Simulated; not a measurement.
# Rb3S: one candidate structure

Where does Rb3S go from the start given, Cu3Pd type (P4/mmm, No. 123)?

Program: an electronic-structure code. Level of theory: DFT PBE, scalar-relativistic, plane waves, PAW. These are calculated values, not measurements.

## (1) The structure to begin with

It takes space group P4/mmm (No. 123, tetragonal). The conventional cell has a = 5.183 Å, b = 5.183 Å, c = 5.130 Å, α = 90.00°, β = 90.00°, γ = 90.00°. Rb (site symmetry mmm) has 8 Rb at 3.65 to 3.67 Å and 4 S at 3.65 Å as nearest neighbours. Around Rb (site symmetry 4/mmm) lie 8 Rb at 3.65 Å and 4 S at 3.67 Å. S (site symmetry 4/mmm) is surrounded by 12 Rb at 3.65 to 3.67 Å.

As a file:

```
Rb S
1.0
     5.18328    0.00000    0.00000
     0.00000    5.18328    0.00000
     0.00000    0.00000    5.13000
Rb S
3 1
Direct
  0.00000 0.50000 0.50000
  0.50000 0.00000 0.50000
  0.50000 0.50000 0.00000
  0.00000 0.00000 0.00000
```

## (2) A first look at the start

The input, input.yaml:

```yaml
crystal:
  lattice:
    - [5.1832750195, 0.0, 0.0]
    - [0.0, 5.1832750195, 0.0]
    - [0.0, 0.0, 5.1299981868]
  atoms:
    - { symbol: Rb, position: [0.0, 0.5, 0.5] }
    - { symbol: Rb, position: [0.5, 0.0, 0.5] }
    - { symbol: Rb, position: [0.5, 0.5, 0.0] }
    - { symbol: S, position: [0.0, 0.0, 0.0] }
basis:
  ecutwfc: 420
kpoints:
  mp_grid: { grid: [4, 4, 4] }
hamiltonian:
  xc: pbe
scf:
  occupations: { method: gaussian, width: 0.1 }
  lower_state_search: "off"
output:
  forces: true
  stress: true
  eigenvalues: true
```

On the command line:

```console
> dft run input.yaml --threads 1 --pin off --max-ram 2560MiB --backend cpu --events-out ev --progress --plain --runs-dir out
```

Output, cut to the lines that bear on the results:

```text
Warning: RAYON_NUM_THREADS=1 ignored (pool sized by the plan → 1); use --threads N
[...]
Pseudopotentials: kind: paw
Pseudopotential: Rb, paw, valence charge 9, recommended cutoff 420 eV (normal), Rb.paw
Pseudopotential: S, paw, valence charge 6, recommended cutoff 420 eV (normal), S.paw
Functional definition: PBE
[...]
Crystal: 4 atoms, lattice volume = 137.824 Å³
Basis set: ecut = 420 eV, 2681 PW (Γ), exchange–correlation on 72×72×72 points (8 copies of the dense FFT grid, shifted against one another)
Bands: 21, of which v1, the nominal top of the filled ones, is band 17 counted from 1 (16 counted from 0)
Symmetry: 16 space group operations
Space group: P4/mmm (ITA 123), of the structure as read, at distance tolerance 5.2e-5 Å
k-points: 18 of 64
[...]
SCF iter   1: F=—  HF=-10705.759396 eV  |F-HF|=—  |Δ(HF+E_count)|=         —  Δρ=1.74e-3  dr2=9.72e-3  ethr=1.77e-3  ⟨swp⟩=9.1  Hψ=2011  notcnv=0
[...]
SCF iter   6: F=-10705.759023 eV  HF=-10705.759023 eV  |F-HF|=8.57e-9  |Δ(HF+E_count)|=   4.57e-7  Δρ=2.13e-6  dr2=9.01e-9  ethr=3.03e-10  ⟨swp⟩=8.2  Hψ=1894  notcnv=0
[...]
SCF converged after 6 iterations
Free energy (F): -10705.759023 eV
[...]
E sigma→0 (E₀):  -10705.755773 eV
Entropy (-TS):   -0.006501 eV (-1.625 meV/atom)
Fermi energy:    7.361787 eV
[...]
--- Forces (eV/Å), atoms counted from 1 ---
  atom   1  Rb    -0.00000000     0.00000000     0.00000000
  atom   2  Rb    -0.00000000     0.00000000     0.00000000
  atom   3  Rb    -0.00000000     0.00000000     0.00000000
  atom   4  S     -0.00000000     0.00000000     0.00000000
[...]
--- Stress (GPa, compression-positive) ---
        2.180874       0.000000       0.000000
        0.000000       2.180874       0.000000
        0.000000       0.000000       2.416603
  P = ⅓ Tr σ = 2.2595 GPa (22.595 kbar)
--- Band table (eV; the first three rows and the last of 18) ---
  k-point 0: bands = ["-22.0922", "-21.8777", "-21.8585", "-6.6527", "-6.6511", "-6.6511", "-5.9319", "-5.9319", "-5.9206", "-5.6422", "-5.6377", "-5.6377", "-4.9803", "4.7505", "4.7505", "4.7756", "5.4331", "7.9881", "8.0906", "8.1464", "8.8672"]
[...]
```

Run time: 2.3 s. Hardware: 1 thread of Arm Neoverse V2, shared host; peak memory 0.34 GiB.

Read-out: pressure 2.3 GPa, largest force 0.00 eV/Å, gap on this mesh none (metal). The gap decides the next run's mesh: 10×10×10 points.

## (3) The relaxation

input.yaml, as its differences from that of step 2:

```diff
@@ -13,3 +13,3 @@
 kpoints:
-  mp_grid: { grid: [4, 4, 4] }
+  mp_grid: { grid: [10, 10, 10] }
 hamiltonian:
@@ -18,3 +18,2 @@
   occupations: { method: gaussian, width: 0.1 }
-  lower_state_search: "off"
 output:
@@ -23 +22,6 @@
   eigenvalues: true
+relax:
+  adjacent_minimum: "off"
+  f_tol: 0.01
+  max_steps: 80
+  cell: { stress_tol: 0.05 }
```

On the command line:

```console
> dft run input.yaml --threads 1 --pin off --max-ram 2560MiB --backend cpu --events-out ev --progress --plain --runs-dir out
```

Output:

```text
Warning: RAYON_NUM_THREADS=1 ignored (pool sized by the plan → 1); use --threads N
Engine: dft, aarch64-unknown-linux-gnu
Pseudopotentials: kind: paw
Pseudopotential: Rb, paw, valence charge 9, recommended cutoff 420 eV (normal), Rb.paw
Pseudopotential: S, paw, valence charge 6, recommended cutoff 420 eV (normal), S.paw
Functional definition: PBE
  parameter kappa = 0.804
  parameter beta = 0.06672455060314922
  exchange = pbe_x(kappa = kappa, mu = beta*pi^2/3)
  correlation = pbe_c(beta = beta)
Crystal: 4 atoms, lattice volume = 137.824 Å³
Basis set: ecut = 420 eV, 2681 PW (Γ), exchange–correlation on 72×72×72 points (8 copies of the dense FFT grid, shifted against one another)
Bands: 21, of which v1, the nominal top of the filled ones, is band 17 counted from 1 (16 counted from 0)
Symmetry: 16 space group operations
Space group: P4/mmm (ITA 123), of the structure as read, at distance tolerance 5.2e-5 Å
k-points: 126 of 1000
Non-local potential: Rb, projectors of the file, l = 0: 3, l = 1: 2, l = 2: 2
Non-local potential: S, projectors of the file, l = 0: 2, l = 1: 2, l = 2: 2
PAW form: soft (Blöchl's): semilocal exchange-correlation on the pseudo side does not see the compensation charge
PAW one-centre angular grid: Rb, 110 points (default); XC on 64 Gauss nodes
PAW one-centre angular grid: S, 110 points (default); XC on 64 Gauss nodes
Initial density: superposition of atomic densities (neutral atoms: chi_scale 0, normalization atom), corrected by the library's trained network
Initial wavefunctions: pseudopotential atomic-orbital guess
Functional: x = pbe(κ = 0.804, μ = 0.2195149727645171), c = pbe(β = 0.06672455060314922)
SCF iter   1: F=—  HF=-10705.743123 eV  |F-HF|=—  |Δ(HF+E_count)|=         —  Δρ=1.82e-3  dr2=1.08e-2  ethr=1.77e-3  ⟨swp⟩=9.1  Hψ=14151  notcnv=0
preconditioner: auto → Kerker (q_TF=auto, 2.150 Å⁻¹)  [metal: Δε(μ)=0.009 eV  Ē_g=12.372 eV  σ=0.100 eV  W_gap=0.05  n_scr=26 (ndim 8)  ℏωp=16.4 eV  f_vac=0.000  D(μ)=0.99/eV (n_scr^D=0)]
SCF iter   2: F=—  HF=-10705.742700 eV  |F-HF|=—  |Δ(HF+E_count)|=   4.23e-4  Δρ=9.17e-4  dr2=2.77e-3  ethr=3.26e-5  ⟨swp⟩=2.2  Hψ=4441  notcnv=0
SCF iter   3: F=—  HF=-10705.742519 eV  |F-HF|=—  |Δ(HF+E_count)|=   1.81e-4  Δρ=3.44e-4  dr2=3.40e-4  ethr=8.40e-6  ⟨swp⟩=3.0  Hψ=4431  notcnv=0
SCF iter   4: F=—  HF=-10705.742553 eV  |F-HF|=—  |Δ(HF+E_count)|=   3.45e-5  Δρ=1.02e-4  dr2=2.61e-5  ethr=1.03e-6  ⟨swp⟩=2.9  Hψ=4309  notcnv=0
SCF iter   5: F=—  HF=-10705.742700 eV  |F-HF|=—  |Δ(HF+E_count)|=   1.47e-4  Δρ=2.89e-5  dr2=3.98e-6  ethr=7.91e-8  ⟨swp⟩=2.0  Hψ=3171  notcnv=0
SCF iter   6: F=—  HF=-10705.742700 eV  |F-HF|=—  |Δ(HF+E_count)|=   4.56e-7  Δρ=1.01e-5  dr2=3.77e-7  ethr=1.21e-8  ⟨swp⟩=3.0  Hψ=4594  notcnv=0
SCF iter   7: F=-10705.742700 eV  HF=-10705.742700 eV  |F-HF|=1.57e-8  |Δ(HF+E_count)|=   8.89e-8  Δρ=2.64e-6  dr2=2.08e-8  ethr=3.03e-10  ⟨swp⟩=7.6  Hψ=12811  notcnv=0
SCF 1 converged in 7 iterations: F = -10705.742700 eV  dr2 = 2.08e-8
relax step   1: F+E_penalty+E_count = -10705.74270006 eV  Δ(F+E_penalty+E_count) = +0.000e0 eV  max|allowed force component| = 9.540e-30 eV/Å  Δτ_max = 0.0000 Å  P = +2.280 GPa  Ω = 137.824 Å³  (7 SCF iters, dr2 threshold 1.00e-7 eV, accepted)
Crystal: 4 atoms, lattice volume = 146.745 Å³
Basis set: ecut = 420 eV, 2897 PW (Γ), exchange–correlation on 72×72×72 points (8 copies of the dense FFT grid, shifted against one another)
Initial density: handed on by an earlier stage of this run
Initial wavefunctions: those handed on with the density
iter 1 solved again at ethr=3.50e-5 eV; its pass at ethr=3.10e-3 eV (dr2=1.16e-2 eV) is discarded
SCF iter   1: F=—  HF=-10705.842180 eV  |F-HF|=—  |Δ(HF+E_count)|=         —  Δρ=1.50e-3  dr2=1.19e-2  ethr=3.50e-5  ⟨swp⟩=1.5  Hψ=16631  notcnv=0
preconditioner: auto → Kerker (q_TF=auto, 2.128 Å⁻¹)  [metal: Δε(μ)=0.056 eV  Ē_g=12.285 eV  σ=0.100 eV  W_gap=0.29  n_scr=26 (ndim 8)  ℏωp=15.9 eV  f_vac=0.000  D(μ)=1.07/eV (n_scr^D=0)]
SCF iter   2: F=—  HF=-10705.840596 eV  |F-HF|=—  |Δ(HF+E_count)|=   1.58e-3  Δρ=9.44e-4  dr2=5.78e-3  ethr=3.50e-5  ⟨swp⟩=1.0  Hψ=2646  notcnv=0
SCF iter   3: F=—  HF=-10705.839037 eV  |F-HF|=—  |Δ(HF+E_count)|=   1.56e-3  Δρ=3.78e-4  dr2=1.08e-3  ethr=1.75e-5  ⟨swp⟩=1.4  Hψ=2700  notcnv=0
SCF iter   4: F=—  HF=-10705.838720 eV  |F-HF|=—  |Δ(HF+E_count)|=   3.17e-4  Δρ=1.45e-4  dr2=4.98e-5  ethr=3.29e-6  ⟨swp⟩=3.0  Hψ=4604  notcnv=0
SCF iter   5: F=—  HF=-10705.838851 eV  |F-HF|=—  |Δ(HF+E_count)|=   1.30e-4  Δρ=4.00e-5  dr2=4.02e-6  ethr=1.51e-7  ⟨swp⟩=2.8  Hψ=4633  notcnv=0
SCF iter   6: F=-10705.838854 eV  HF=-10705.838854 eV  |F-HF|=2.78e-7  |Δ(HF+E_count)|=   3.31e-6  Δρ=1.02e-5  dr2=2.52e-7  ethr=1.21e-9  ⟨swp⟩=5.0  Hψ=14491  notcnv=0
SCF 2 converged in 6 iterations: F = -10705.838854 eV  dr2 = 2.52e-7
relax step   2: F+E_penalty+E_count = -10705.83885409 eV  Δ(F+E_penalty+E_count) = -9.615e-2 eV  max|allowed force component| = 8.530e-30 eV/Å  Δτ_max = 0.0000 Å  P = +1.210 GPa  Ω = 146.745 Å³  energy of the carried Pulay correction = -6.900e-5 eV  (6 SCF iters, dr2 threshold 4.00e-7 eV, accepted)
Crystal: 4 atoms, lattice volume = 158.305 Å³
Basis set: ecut = 420 eV, 3071 PW (Γ), exchange–correlation on 72×72×72 points (8 copies of the dense FFT grid, shifted against one another)
iter 1 solved again at ethr=5.30e-5 eV; its pass at ethr=3.10e-3 eV (dr2=1.75e-2 eV) is discarded
SCF iter   1: F=—  HF=-10705.892969 eV  |F-HF|=—  |Δ(HF+E_count)|=         —  Δρ=1.77e-3  dr2=1.81e-2  ethr=5.30e-5  ⟨swp⟩=1.7  Hψ=16628  notcnv=0
preconditioner: auto → Kerker (q_TF=auto, 2.101 Å⁻¹)  [metal: Δε(μ)=0.060 eV  Ē_g=12.158 eV  σ=0.100 eV  W_gap=0.32  n_scr=26 (ndim 8)  ℏωp=15.3 eV  f_vac=0.000  D(μ)=1.22/eV (n_scr^D=6)]
SCF iter   2: F=—  HF=-10705.890547 eV  |F-HF|=—  |Δ(HF+E_count)|=   2.42e-3  Δρ=1.04e-3  dr2=7.96e-3  ethr=5.30e-5  ⟨swp⟩=1.6  Hψ=2799  notcnv=0
SCF iter   3: F=—  HF=-10705.888642 eV  |F-HF|=—  |Δ(HF+E_count)|=   1.91e-3  Δρ=4.53e-4  dr2=1.79e-3  ethr=2.41e-5  ⟨swp⟩=1.3  Hψ=2683  notcnv=0
SCF iter   4: F=—  HF=-10705.888120 eV  |F-HF|=—  |Δ(HF+E_count)|=   5.22e-4  Δρ=1.60e-4  dr2=6.88e-5  ethr=5.43e-6  ⟨swp⟩=3.0  Hψ=4485  notcnv=0
SCF iter   5: F=—  HF=-10705.888170 eV  |F-HF|=—  |Δ(HF+E_count)|=   5.04e-5  Δρ=4.41e-5  dr2=5.41e-6  ethr=2.09e-7  ⟨swp⟩=3.0  Hψ=4747  notcnv=0
SCF iter   6: F=-10705.888176 eV  HF=-10705.888176 eV  |F-HF|=4.05e-7  |Δ(HF+E_count)|=   5.25e-6  Δρ=1.16e-5  dr2=3.69e-7  ethr=1.21e-9  ⟨swp⟩=5.3  Hψ=14577  notcnv=0
SCF 3 converged in 6 iterations: F = -10705.888176 eV  dr2 = 3.69e-7
relax step   3: F+E_penalty+E_count = -10705.88817595 eV  Δ(F+E_penalty+E_count) = -4.932e-2 eV  max|allowed force component| = 3.944e-30 eV/Å  Δτ_max = 0.0000 Å  P = +0.216 GPa  Ω = 158.305 Å³  energy of the carried Pulay correction = -1.523e-4 eV  (6 SCF iters, dr2 threshold 4.00e-7 eV, accepted)
Crystal: 4 atoms, lattice volume = 161.066 Å³
Basis set: ecut = 420 eV, 3119 PW (Γ), exchange–correlation on 72×72×72 points (8 copies of the dense FFT grid, shifted against one another)
iter 1 solved again at ethr=2.88e-6 eV; its pass at ethr=3.10e-3 eV (dr2=9.51e-4 eV) is discarded
SCF iter   1: F=—  HF=-10705.890484 eV  |F-HF|=—  |Δ(HF+E_count)|=         —  Δρ=3.90e-4  dr2=8.81e-4  ethr=2.88e-6  ⟨swp⟩=2.0  Hψ=15138  notcnv=0
preconditioner: auto → Kerker (q_TF=auto, 2.095 Å⁻¹)  [metal: Δε(μ)=0.053 eV  Ē_g=12.098 eV  σ=0.100 eV  W_gap=0.28  n_scr=26 (ndim 8)  ℏωp=15.2 eV  f_vac=0.000  D(μ)=1.27/eV (n_scr^D=6)]
SCF iter   2: F=—  HF=-10705.890369 eV  |F-HF|=—  |Δ(HF+E_count)|=   1.16e-4  Δρ=2.17e-4  dr2=3.57e-4  ethr=2.67e-6  ⟨swp⟩=2.0  Hψ=2952  notcnv=0
SCF iter   3: F=—  HF=-10705.890292 eV  |F-HF|=—  |Δ(HF+E_count)|=   7.67e-5  Δρ=1.00e-4  dr2=9.02e-5  ethr=1.08e-6  ⟨swp⟩=1.1  Hψ=2669  notcnv=0
SCF iter   4: F=—  HF=-10705.890254 eV  |F-HF|=—  |Δ(HF+E_count)|=   3.74e-5  Δρ=3.18e-5  dr2=2.81e-6  ethr=2.73e-7  ⟨swp⟩=2.6  Hψ=3888  notcnv=0
SCF iter   5: F=—  HF=-10705.890256 eV  |F-HF|=—  |Δ(HF+E_count)|=   1.67e-6  Δρ=8.69e-6  dr2=2.08e-7  ethr=8.52e-9  ⟨swp⟩=2.6  Hψ=4510  notcnv=0
SCF iter   6: F=-10705.890256 eV  HF=-10705.890256 eV  |F-HF|=1.14e-8  |Δ(HF+E_count)|=   2.23e-7  Δρ=1.98e-6  dr2=1.04e-8  ethr=3.94e-10  ⟨swp⟩=5.9  Hψ=11440  notcnv=0
SCF 4 converged in 6 iterations: F = -10705.890256 eV  dr2 = 1.04e-8
relax step   4: F+E_penalty+E_count = -10705.89025639 eV  Δ(F+E_penalty+E_count) = -2.080e-3 eV  max|allowed force component| = 2.268e-30 eV/Å  Δτ_max = 0.0000 Å  P = +0.029 GPa  Ω = 161.066 Å³  energy of the carried Pulay correction = -1.712e-4 eV  (6 SCF iters, dr2 threshold 1.30e-7 eV, accepted)
Basis set: ecut = 420 eV, 3119 PW (Γ), exchange–correlation on 80×80×80 points (8 copies of the dense FFT grid, shifted against one another)
Initial wavefunctions: pseudopotential atomic-orbital guess (no wavefunctions were taken with the density)
iter 1 solved again at ethr=7.25e-7 eV; its pass at ethr=3.10e-3 eV (dr2=2.39e-4 eV) is discarded
SCF iter   1: F=—  HF=-10705.890484 eV  |F-HF|=—  |Δ(HF+E_count)|=         —  Δρ=3.78e-5  dr2=2.40e-7  ethr=7.25e-7  ⟨swp⟩=3.3  Hψ=22131  notcnv=0
eigensolver tolerance schedule: the retry pair's looser diagonalisation over-reported the residual by 996.41 of it (diagonalisation noise at 0.30 of the residual, at the tolerance the schedule requests for it); recorded, not acted on — ethr = c·dr2/N_el stays at c = 1.0e-1
preconditioner: auto → Kerker (q_TF=auto, 2.095 Å⁻¹)  [metal: Δε(μ)=0.051 eV  Ē_g=12.089 eV  σ=0.100 eV  W_gap=0.27  n_scr=26 (ndim 8)  ℏωp=15.2 eV  f_vac=0.000  D(μ)=1.27/eV (n_scr^D=6)]
SCF iter   2: F=—  HF=-10705.890576 eV  |F-HF|=—  |Δ(HF+E_count)|=   9.19e-5  Δρ=1.99e-5  dr2=6.86e-8  ethr=7.27e-10  ⟨swp⟩=3.2  Hψ=5742  notcnv=0
SCF iter   3: F=—  HF=-10705.890577 eV  |F-HF|=—  |Δ(HF+E_count)|=   9.62e-7  Δρ=1.73e-6  dr2=3.27e-9  ethr=2.08e-10  ⟨swp⟩=2.0  Hψ=4649  notcnv=0
SCF iter   4: F=—  HF=-10705.890577 eV  |F-HF|=—  |Δ(HF+E_count)|=   4.93e-9  Δρ=5.11e-7  dr2=6.28e-10  ethr=9.90e-12  ⟨swp⟩=2.0  Hψ=3214  notcnv=0
SCF iter   5: F=—  HF=-10705.890577 eV  |F-HF|=—  |Δ(HF+E_count)|=  9.37e-10  Δρ=1.96e-7  dr2=1.42e-10  ethr=1.90e-12  ⟨swp⟩=2.2  Hψ=3473  notcnv=0
SCF iter   6: F=-10705.890577 eV  HF=-10705.890577 eV  |F-HF|=5.46e-12  |Δ(HF+E_count)|=  1.51e-10  Δρ=4.37e-8  dr2=8.15e-12  ethr=1.00e-12  ⟨swp⟩=5.2  Hψ=10194  notcnv=0
SCF 5 converged in 6 iterations: F = -10705.890577 eV  dr2 = 8.15e-12
relax step   5: F+E_penalty+E_count = -10705.89057669 eV  Δ(F+E_penalty+E_count) = -3.203e-4 eV  max|allowed force component| = 3.944e-30 eV/Å  Δτ_max = 0.0000 Å  P = +0.032 GPa  Ω = 161.066 Å³  stress off target by 3.39e-2 GPa  SCF on the basis re-selected at this cell (its energy is not comparable with the rows above)  (6 SCF iters)
basis re-selected at this cell: Δ(F+E_penalty+E_count) = -3.203e-4 eV, ΔP = +0.003 GPa vs the last step (what re-selecting the basis moved, of the pressure what is left beyond the Pulay correction that the steps carried, after the strain that the cell walked since its last selection, with what the two solves' SCF thresholds leave and, on support functions, any second-order correction that the steps lacked; it is no measure of the basis error at this ecutwfc). The dense FFT grid was sized anew with the basis: this SCF ran on 40×40×40 points, the steps before it on 36×36×36, so part of this shift can come from that change (see relax.cell in the input reference). This SCF's stress stands 3.39e-2 GPa from its target on what of the cell is left free (relax.cell.stress_tol is 5.00e-2 GPa) and its largest allowed force component is 3.94e-30 eV/Å (relax.f_tol is 1.00e-2 eV/Å): within both
SCF converged after 6 iterations
Free energy (F): -10705.890577 eV
Harris-Foulkes:  -10705.890577 eV  (|F-HF|=5.46e-12)
Internal energy: -10705.884208 eV  (E = F + TS)
E sigma→0 (E₀):  -10705.887392 eV
Entropy (-TS):   -0.006369 eV (-1.592 meV/atom)
Fermi energy:    5.670628 eV
--- Per-component energies (eV) ---
  E_band       = -260.479677
  E_kinetic    = 682.208356
  E_local      = -1766.054962  (includes V_loc(G=0)·N_el)
  E_nonlocal   = 548.485700
  E_hartree    = 444.230029
  E_xc         = -488.665023
  E_vxc        = -497.914762  (∫ρ·V_xc dr)
  E_paw        = -8454.185747  (= ΣΔE_a)
  E_vpaw       = -115.664072  (= ΣTr[D̂ρ^β])
  E_aug_tail   = -0.000001  (compensation charges beyond the density's cutoff)
  E_ewald      = -1671.902559
  E_smearing   = -0.006369  (= −TS)
  E_closure    = -0.000000  (closes the sum)
  Σ components = -10705.890577   (vs F -10705.890577, Δ=0.00e0)
--- Forces (eV/Å), atoms counted from 1 ---
  atom   1  Rb     0.00000000    -0.00000000     0.00000000
  atom   2  Rb     0.00000000     0.00000000     0.00000000
  atom   3  Rb    -0.00000000     0.00000000     0.00000000
  atom   4  S      0.00000000     0.00000000     0.00000000
  max |Σ_I F_I| component: 3.16e-30 eV/Å
--- Stress (GPa, compression-positive) ---
        0.031298       0.000000       0.000000
        0.000000       0.031298       0.000000
        0.000000       0.000000       0.033922
  P = ⅓ Tr σ = 0.0322 GPa (0.322 kbar)
--- Band table (eV; the first three rows and the last of 126) ---
  k-point 0: bands = ["-23.4055", "-23.2811", "-23.2808", "-7.8312", "-7.8310", "-7.8310", "-7.3265", "-7.3265", "-7.3263", "-7.1455", "-7.1454", "-7.1454", "-5.9255", "3.7067", "3.7067", "3.7071", "3.9923", "6.6492", "6.9892", "6.9899", "7.7162"]
  k-point 1: bands = ["-23.4028", "-23.2839", "-23.2808", "-7.8218", "-7.8218", "-7.8202", "-7.3302", "-7.3302", "-7.3284", "-7.1715", "-7.1521", "-7.1521", "-5.9122", "3.5332", "3.6911", "3.6911", "4.1741", "6.7313", "7.0684", "7.0983", "7.7512"]
  k-point 2: bands = ["-23.3951", "-23.2916", "-23.2807", "-7.7959", "-7.7959", "-7.7872", "-7.3427", "-7.3427", "-7.3340", "-7.2426", "-7.1690", "-7.1690", "-5.8788", "3.2733", "3.6512", "3.6512", "4.4927", "6.8869", "7.2967", "7.4337", "7.8522"]
  k-point 125: bands = ["-23.3218", "-23.3212", "-23.3212", "-8.1626", "-7.7212", "-7.7212", "-7.7206", "-7.2119", "-7.2118", "-7.1021", "-7.1021", "-7.1019", "-5.8881", "3.4943", "3.4943", "3.4943", "6.3965", "6.3965", "6.3966", "7.8845", "8.1438"]
--- Relaxed structure (4 steps of the walk, 4 accepted, 1 SCFs on fresh bases) ---
  F+E_penalty+E_count = -10705.89057669 eV   max|allowed force component| = 3.944e-30 eV/Å   (the final SCF, on the basis selected at the relaxed cell)
  cell:  # Å, volume = 161.0665 Å³
    - [5.4411468229090225, -2.3190889791992523e-33, 0.0]
    - [0.0, 5.4411468229090225, 0.0]
    - [0.0, 0.0, 5.440316953486996]
  atoms:
    - { symbol: Rb, position: [1.0826764950178041e-35, 0.5, 0.5] }
    - { symbol: Rb, position: [0.5, 1.178153412571722e-36, 0.5] }
    - { symbol: Rb, position: [0.5, 0.5, 0.0] }
    - { symbol: S, position: [2.0909671730339662e-36, 1.1464033687295769e-36, 0.0] }
```

It took 86 s on 1 thread of Arm Neoverse V2, shared host; peak memory 0.63 GiB.

Step by step:

| step | E - E(step 1) (eV/cell) | largest force component (eV/Å) | pressure (GPa) | volume (Å³) |
| --- | --- | --- | --- | --- |
| 1 | 0.0000 | 0.0000 | 2.28 | 137.82 |
| 2 | -0.0962 | 0.0000 | 1.21 | 146.75 |
| 3 | -0.1455 | 0.0000 | 0.22 | 158.30 |
| 4 | -0.1476 | 0.0000 | 0.03 | 161.07 |
| 5 | -0.1479 | 0.0000 | 0.03 | 161.07 |

Step 1 is the start. Step 5 repeats the geometry before it on a plane-wave basis chosen anew for that cell, so its energy need not be comparable with the rows above.

|  | before | after | change |
| --- | --- | --- | --- |
| a (Å) | 5.183 | 5.441 | +5.0 % |
| b (Å) | 5.183 | 5.441 | +5.0 % |
| c (Å) | 5.130 | 5.440 | +6.0 % |
| volume (Å³/atom) | 34.46 | 40.27 | +16.9 % |
| shortest distance (Å) | 3.646 | 3.847 | +5.5 % |
| space group (0.01 Å) | P4/mmm | Pm-3m | changed |

(Part 1 of 2 ends here.)
